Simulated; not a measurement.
# MgNi5Te6: from a guess to a relaxed structure

Aim: relax a trial structure of MgNi5Te6 and see where it ends.

Computed with an electronic-structure code (DFT PBE, scalar-relativistic, plane waves, PAW, unless a step's input says otherwise).

2 further runs of the same task are left out: 1 that didn't finish, 1 set aside as unsound or not needed. Runs told in other sessions of the task aren't counted.

### Step 1. The starting structure

The structure is trigonal, space group P-31m (No. 162). Conventional cell: a = 6.961 Å, b = 6.961 Å, c = 6.544 Å, α = 90.00°, β = 90.00°, γ = 120.00°. Mg (site symmetry -3m) is surrounded by 6 Te at 2.84 Å. Ni (site symmetry 32) has 6 Te at 2.84 Å in its first shell of neighbours. Around Ni (site symmetry -3m) lie 6 Te at 2.84 Å. Around Te (site symmetry m) lie 5 Ni at 2.84 Å and 1 Mg at 2.84 Å.

As a file:

```
CELL_PARAMETERS angstrom
6.96125 0.00000 0.00000
-3.48063 6.02862 0.00000
0.00000 0.00000 6.54425
ATOMIC_POSITIONS crystal
Mg 0.00000 0.00000 0.00000
Ni 0.33333 0.66667 0.50000
Ni 0.00000 0.00000 0.50000
Ni 0.66667 0.33333 0.50000
Ni 0.33333 0.66667 0.00000
Ni 0.66667 0.33333 0.00000
Te 0.33333 0.00000 0.25000
Te 0.00000 0.33333 0.25000
Te 0.66667 0.66667 0.25000
Te 0.66667 0.00000 0.75000
Te 0.33333 0.33333 0.75000
Te 0.00000 0.66667 0.75000
```

The start is an ordering of an alloy on its end members' structure types: elements ordered on the sites of the MgTe type, Ni/Mg on Mg (P-31m, No. 162).

### Step 2. A first look at the guess

Input file input.yaml:

```yaml
crystal:
  lattice:
    - [6.96125072, 0.0, 0.0]
    - [-3.48062536, 6.02861996, 0.0]
    - [0.0, 0.0, 6.5442451]
  atoms:
    - { symbol: Mg, position: [0.0, 0.0, 0.0] }
    - { symbol: Ni, position: [0.33333333, 0.66666667, 0.5], spin: -2.0 }
    - { symbol: Ni, position: [0.0, 0.0, 0.5], spin: -2.0 }
    - { symbol: Ni, position: [0.66666667, 0.33333333, 0.5], spin: 2.0 }
    - { symbol: Ni, position: [0.33333333, 0.66666667, 0.0], spin: -2.0 }
    - { symbol: Ni, position: [0.66666667, 0.33333333, 0.0], spin: 2.0 }
    - { symbol: Te, position: [0.33333333, 0.0, 0.25] }
    - { symbol: Te, position: [0.0, 0.33333333, 0.25] }
    - { symbol: Te, position: [0.66666667, 0.66666667, 0.25] }
    - { symbol: Te, position: [0.66666667, 0.0, 0.75] }
    - { symbol: Te, position: [0.33333333, 0.33333333, 0.75] }
    - { symbol: Te, position: [0.0, 0.66666667, 0.75] }
basis:
  ecutwfc: 420
kpoints:
  mp_grid: { grid: [3, 3, 4] }
hamiltonian:
  xc: pbe
scf:
  occupations: { method: gaussian, width: 0.1 }
  lower_state_search: "off"
output:
  forces: true
  stress: true
  eigenvalues: true
  populations: true
magnetization:
  spin_polarized: true
```

Command:

```bash
> dft run input.yaml --threads 4 --pin off --max-ram 8192MiB --backend cpu --events-out ev --progress --plain --runs-dir out
```

Log, cut to the lines that bear on the results:

```text
[...]
SCF converged after 52 iterations
Stability not told: the lowest value that the SCF's own minimisation read on its close, 7.3e-2 (residual 3.8e-3), is positive but too near zero to vouch for directions that it does not look along: no lower mode is shown, and none is ruled out
Magnetization: -0.8538 μB (97.5731 up, 98.4269 down)
Absolute magnetization: 2.6671 μB (∫|ρ↑−ρ↓|, with the PAW one-centre terms)
Spin contamination: 0.6203 ħ² per cell (⟨S²⟩ above its minimum at these occupations)
[...]
Free energy (F): -73002.262184 eV
[...]
E sigma→0 (E₀):  -73002.232455 eV
Entropy (-TS):   -0.059458 eV (-4.955 meV/atom)
Fermi energy:    10.553684 eV
[...]
--- Forces (eV/Å), atoms counted from 1 ---
  atom   1  Mg    -0.00000000     0.00000000     0.00000000
  atom   2  Ni     0.00000000     0.00000000     0.00000000
  atom   3  Ni     0.00000000    -0.00000000     0.00000000
  atom   4  Ni    -0.00000000    -0.00000000    -0.00000000
  atom   5  Ni    -0.00000000     0.00000000    -0.00000000
  atom   6  Ni     0.00000000    -0.00000000     0.00000000
  atom   7  Te     0.71545785     0.00000045     0.53431199
  atom   8  Te    -0.35772932     0.61960445     0.53431199
[...]
--- Stress (GPa, compression-positive) ---
       -5.427309      -0.000000       0.000000
       -0.000000      -5.427309      -0.000000
        0.000000      -0.000000     -10.672887
  P = ⅓ Tr σ = -7.1758 GPa (-71.758 kbar)
--- Band table (eV; the first three rows and the last of 20) ---
[...]
--- Löwdin populations: 12 sites ---
  site symbol       q [e]    m [muB]
     0     Mg      8.6661    -0.0075
     1     Ni     17.5169    -0.4658
     2     Ni     17.5733    -0.4074
     3     Ni     17.5169    -0.4658
     4     Ni     17.5498     0.3604
     5     Ni     17.5497     0.3604
     6     Te     16.3929    -0.0359
     7     Te     16.3929    -0.0359
     8     Te     16.3929    -0.0359
     9     Te     16.3929    -0.0359
    10     Te     16.3929    -0.0359
    11     Te     16.3929    -0.0359
  spilling = 0.006479 (of n_electrons = 196.000000)
```

Run time: 5.1 min. Hardware: 4 threads of Intel Xeon at 2.50GHz (Skylake/Cascade Lake), shared host; peak memory 2.2 GiB.

Site by site:

```
atom  moment in the atom's sphere (μB)  Löwdin electrons
 Mg1                             -0.02              8.67
 Ni2                             -0.48             17.52
 Ni3                             -0.42             17.57
 Ni4                             -0.48             17.52
 Ni5                              0.37             17.55
 Ni6                              0.37             17.55
 Te7                             -0.02             16.39
 Te8                             -0.02             16.39
 Te9                             -0.02             16.39
Te10                             -0.02             16.39
Te11                             -0.02             16.39
Te12                             -0.02             16.39
```

The Löwdin counts miss 1.27 of the 196 electrons, which the atomic orbitals do not span, so they are no charges.

The probe gives pressure -7.2 GPa, largest force 0.89 eV/Å, gap on this mesh none (metal). A cheap, loose relaxation comes first.

### Step 3. A loose first relaxation

input.yaml, as its differences from that of step 2:

```diff
@@ -34 +34,6 @@
   spin_polarized: true
+relax:
+  adjacent_minimum: "off"
+  f_tol: 0.04
+  max_steps: 70
+  cell: { stress_tol: 0.4 }
```

Command:

```bash
> dft run input.yaml --threads 4 --pin off --max-ram 8192MiB --backend cpu --events-out ev --progress --plain --runs-dir out
```

Log:

```text
Warning: RAYON_NUM_THREADS=4 ignored (pool sized by the plan → 4); use --threads N
Engine: dft, x86_64-unknown-linux-gnu
Pseudopotentials: kind: paw
Pseudopotential: Mg, paw, valence charge 10, recommended cutoff 420 eV (normal), Mg.paw
Pseudopotential: Ni, paw, valence charge 18, recommended cutoff 420 eV (normal), Ni.paw
Pseudopotential: Te, paw, valence charge 16, recommended cutoff 420 eV (normal), Te.paw
Functional definition: PBE
  parameter kappa = 0.804
  parameter beta = 0.06672455060314922
  exchange = pbe_x(kappa = kappa, mu = beta*pi^2/3)
  correlation = pbe_c(beta = beta)
Crystal: 12 atoms, lattice volume = 274.641 Å³
Basis set: ecut = 420 eV, 5355 PW (Γ), exchange–correlation on 96×96×90 points (8 copies of the dense FFT grid, shifted against one another)
Bands: 124, of which v1, the nominal top of the filled ones, is band 98 counted from 1 (97 counted from 0)
Symmetry: 6 space group operations
Space group: P312 (ITA 149), of the structure as read, at distance tolerance 6.5e-5 Å
Magnetic group: BNS 149.21 (UNI 1251), of the structure as read, at distance tolerance 6.5e-5 Å
k-points: 10 of 36 (time reversal used)
Non-local potential: Mg, projectors of the file, l = 0: 3, l = 1: 2, l = 2: 1
Non-local potential: Ni, projectors of the file, l = 0: 3, l = 1: 2, l = 2: 3, l = 3: 1
Non-local potential: Te, projectors of the file, l = 0: 2, l = 1: 2, l = 2: 2, l = 3: 2
PAW form: soft (Blöchl's): semilocal exchange-correlation on the pseudo side does not see the compensation charge
PAW one-centre angular grid: Mg, 110 points (default); XC on 64 Gauss nodes
PAW one-centre angular grid: Ni, 590 points (default); XC on 64 Gauss nodes
PAW one-centre angular grid: Te, 590 points (default); XC on 64 Gauss nodes
Initial density: superposition of atomic densities (chi_scale 0.1, normalization cell, long waves kept (reshape's long-wave potential 0.03 eV rms))
Starting moments: Σ|m| = 10 μB on 5 of 12 sites
Initial wavefunctions: pseudopotential atomic-orbital guess
Functional: x = pbe(κ = 0.804, μ = 0.2195149727645171), c = pbe(β = 0.06672455060314922)
SCF iter   1: F=—  HF=-73006.297388 eV  |F-HF|=—  |Δ(HF+E_count)|=         —  Δρ=1.42e-1 (↑1.42e-1 ↓1.14e-1)  dr2=5.99e1  dr2_m=2.61e1  M=-0.151 μB ∫|m|=2.057 μB  β_m=0.30  ethr=3.10e-3  ⟨swp⟩=5.3  Hψ=8588  notcnv=0  defer=178
preconditioner: auto → Kerker (q_TF=auto, 2.579 Å⁻¹)  [metal: Δε(μ)=0.027 eV  Ē_g=8.700 eV  σ=0.100 eV  W_gap=0.15  n_scr=70 (ndim 8)  ℏωp=21.0 eV  f_vac=0.000  D(μ)=5.74/eV (n_scr^D=28)]
spin=Collinear: Kerker preconditioning applied to the charge; magnetization (m = ρ↑ − ρ↓) channel mixes plain (no charge-response kernel on spin).
SCF iter   2: F=—  HF=-73002.668268 eV  |F-HF|=—  |Δ(HF+E_count)|=    3.63e0  Δρ=6.81e-2 (↑5.61e-2 ↓6.81e-2)  dr2=1.29e1  dr2_m=4.62e0  M=-1.233 μB ∫|m|=6.860 μB  β_m=0.30  ethr=3.10e-3  ⟨swp⟩=4.0  Hψ=5228  notcnv=0  defer=350
SCF iter   3: F=—  HF=-73000.996756 eV  |F-HF|=—  |Δ(HF+E_count)|=    1.67e0  Δρ=7.12e-2 (↑6.93e-2 ↓7.12e-2)  dr2=2.71e0  dr2_m=1.18e1  M=-1.106 μB ∫|m|=4.859 μB  β_m=0.30  ethr=3.10e-3  ⟨swp⟩=2.0  Hψ=3663  notcnv=0  defer=354
Mixer restart at iter 3: flushing history
spin-set hold released at iteration 3 (the charge has settled, or the pull on large starting moments outlasts its swing): the magnetisation degrees of freedom join the quasi-Newton model from the next iteration; the mixer history was flushed
SCF iter   4: F=—  HF=-73001.492956 eV  |F-HF|=—  |Δ(HF+E_count)|=   4.96e-1  Δρ=5.44e-2 (↑5.44e-2 ↓4.36e-2)  dr2=1.27e0  dr2_m=5.80e0  M=-0.880 μB ∫|m|=4.936 μB  β_m=0.59  ethr=1.38e-3  ⟨swp⟩=2.0  Hψ=3090  notcnv=0  defer=356
SCF iter   5: F=—  HF=-73007.922515 eV  |F-HF|=—  |Δ(HF+E_count)|=    6.43e0  Δρ=1.54e-1 (↑1.54e-1 ↓1.25e-1)  dr2=1.69e2  dr2_m=1.01e1  M=-3.230 μB ∫|m|=4.181 μB  β_m=0.35  ethr=6.46e-4  ⟨swp⟩=3.8  Hψ=5216  notcnv=0  defer=356  recentre
[... 70 lines left out ...]
Absolute magnetization: 0.0001 μB (∫|ρ↑−ρ↓|, with the PAW one-centre terms)
Spin contamination: 0.0000 ħ² per cell (⟨S²⟩ above its minimum at these occupations)
Per-site moments (μB) at R_I (Å): [(-4.7710869576417055e-8, 1.1194595974818322), (4.666856065327908e-6, 1.10164104096566), (1.1142465740133393e-5, 1.1194595974818322), (-7.833915956995011e-7, 1.101641000356893), (-9.21794557558164e-6, 1.118056997671333), (-1.3423344874462437e-5, 1.1180569576588073), (-1.4131155765927112e-7, 1.101641000356893), (-1.4131155719302126e-7, 1.101641000356893), (-1.413115574769953e-7, 1.1016410003568935), (-1.4131155762005832e-7, 1.101641000356893), (-1.413115571501552e-7, 1.101641000356893), (-1.4131155747715615e-7, 1.1016410003568933)]
Free energy (F): -73004.395098 eV
Harris-Foulkes:  -73004.395098 eV  (|F-HF|=5.97e-10)
Internal energy: -73004.351530 eV  (E = F + TS)
E sigma→0 (E₀):  -73004.373314 eV
Entropy (-TS):   -0.043567 eV (-3.631 meV/atom)
Fermi energy:    13.094932 eV
--- Per-component energies (eV) ---
  E_band       = -3344.446945
  E_kinetic    = 2585.276181
  E_local      = -29817.358308  (includes V_loc(G=0)·N_el)
  E_nonlocal   = 1451.620208
  E_hartree    = 14322.878038
  E_xc         = -1197.539567
  E_vxc        = -1207.853419  (∫ρ·V_xc dr)
  E_paw        = -36452.418648  (= ΣΔE_a)
  E_vpaw       = -5001.890452  (= ΣTr[D̂ρ^β])
  E_aug_tail   = 0.001322  (compensation charges beyond the density's cutoff)
  E_ewald      = -23896.810756
  E_smearing   = -0.043567  (= −TS)
  E_closure    = 0.000000  (closes the sum)
  Σ components = -73004.395098   (vs F -73004.395098, Δ=0.00e0)
--- Forces (eV/Å), atoms counted from 1 ---
  atom   1  Mg    -0.00000000     0.00000000     0.00000000
  atom   2  Ni     0.00000000     0.00000000     0.00000000
  atom   3  Ni     0.00000000     0.00000000     0.00000000
  atom   4  Ni     0.00000000    -0.00000000     0.00000000
  atom   5  Ni     0.00000000     0.00000000     0.00000000
  atom   6  Ni     0.00000000    -0.00000000     0.00000000
  atom   7  Te     0.00687042    -0.00000070     0.01554364
  atom   8  Te    -0.00343460     0.00595031     0.01554364
  atom   9  Te    -0.00343582    -0.00594960     0.01554364
  atom  10  Te    -0.00687042    -0.00000070    -0.01554364
  atom  11  Te     0.00343460     0.00595031    -0.01554364
  atom  12  Te     0.00343582    -0.00594960    -0.01554364
  max |Σ_I F_I| component: 6.94e-18 eV/Å
--- Stress (GPa, compression-positive) ---
        0.035560       0.000000      -0.000000
        0.000000       0.035560       0.000000
        0.000000      -0.000000       0.308993
  P = ⅓ Tr σ = 0.1267 GPa (1.267 kbar)
--- Band table (eV; the first three rows and the last of 20) ---
[... 4 lines left out ...]
--- Relaxed structure (6 steps of the walk, 6 accepted, 1 SCFs on fresh bases) ---
  F+E_penalty+E_count = -73004.39509758 eV   max|allowed force component| = 1.554e-2 eV/Å   (the final SCF, on the basis selected at the relaxed cell)
  cell:  # Å, volume = 237.5349 Å³
    - [7.108715735123848, -5.5001548123756345e-34, 6.600185774850763e-33]
    - [-3.554357867561924, 6.156328414899423, -2.3474381289724747e-33]
    - [3.619472110876961e-33, 4.136539555287956e-33, 5.427682896881611]
  atoms:
    - { symbol: Mg, position: [5.277686949034131e-20, 1.6785301344163763e-19, -1.5462777023023474e-19] }
    - { symbol: Ni, position: [0.3333333333333333, 0.6666666666666666, 0.5] }
    - { symbol: Ni, position: [5.277686949034143e-20, 1.678530134416376e-19, 0.5] }
    - { symbol: Ni, position: [0.6666666666666666, 0.3333333333333333, 0.5] }
    - { symbol: Ni, position: [0.3333333333333333, 0.6666666666666666, -1.5462777023023421e-19] }
    - { symbol: Ni, position: [0.6666666666666666, 0.3333333333333333, -1.5462777023023455e-19] }
    - { symbol: Te, position: [0.3468366560330197, 1.0405421932057767e-8, 0.2572691437444744] }
    - { symbol: Te, position: [-1.040542191299565e-8, 0.3468366456275978, 0.2572691437444744] }
    - { symbol: Te, position: [0.6531633543724022, 0.6531633439669804, 0.2572691437444744] }
    - { symbol: Te, position: [0.6531633543724024, 1.0405421932057732e-8, 0.7427308562555255] }
    - { symbol: Te, position: [0.3468366560330197, 0.3468366456275978, 0.7427308562555255] }
    - { symbol: Te, position: [-1.040542191299565e-8, 0.6531633439669804, 0.7427308562555255] }
--- Löwdin populations: 12 sites ---
  site symbol       q [e]    m [muB]
     0     Mg      8.7048     0.0000
     1     Ni     17.6079     0.0000
     2     Ni     17.7155     0.0000
     3     Ni     17.6079    -0.0000
     4     Ni     17.6240    -0.0000
     5     Ni     17.6240    -0.0000
     6     Te     16.2547    -0.0000
     7     Te     16.2547    -0.0000
     8     Te     16.2547    -0.0000
     9     Te     16.2547    -0.0000
    10     Te     16.2547    -0.0000
    11     Te     16.2547    -0.0000
  spilling = 0.008099 (of n_electrons = 196.000000)
```

Wall time 10 min (4 threads of Intel Xeon at 2.50GHz (Skylake/Cascade Lake), shared host); peak memory 1.3 GiB.

Step by step:

```csv
step,E - E(step 1) (eV/cell),largest force component (eV/Å),pressure (GPa),volume (Å³)
1,0.0000,0.7155,-7.18,274.64
2,-1.3599,0.2288,-3.09,251.10
3,-1.8004,0.0772,0.38,239.32
4,-2.0859,0.1560,0.47,237.58
5,-2.1062,0.1175,0.95,235.01
6,-2.1404,0.0155,0.13,237.53
7,-2.1329,0.0155,0.13,237.53
```

Step 1 is the start. Step 7 repeats the geometry before it on a plane-wave basis chosen anew for that cell, so its energy need not be comparable with the rows above.

|  | before | after | change |
| --- | --- | --- | --- |
| a (Å) | 6.961 | 7.109 | +2.1 % |
| b (Å) | 6.961 | 7.109 | +2.1 % |
| c (Å) | 6.544 | 5.428 | -17.1 % |
| volume (Å³/atom) | 22.89 | 19.79 | -13.5 % |
| shortest distance (Å) | 2.839 | 2.671 | -5.9 % |
| space group (0.01 Å) | P-31m | P-31m | same |

By site:

```
atom  Löwdin electrons
 Mg1              8.71
 Ni2             17.61
 Ni3             17.72
 Ni4             17.61
 Ni5             17.62
 Ni6             17.62
 Te7             16.25
 Te8             16.25
 Te9             16.25
Te10             16.25
Te11             16.25
Te12             16.25
```

The Löwdin counts miss 1.59 of the 196 electrons, which the atomic orbitals do not span, so they are no charges.

[end of part 1 of 2]
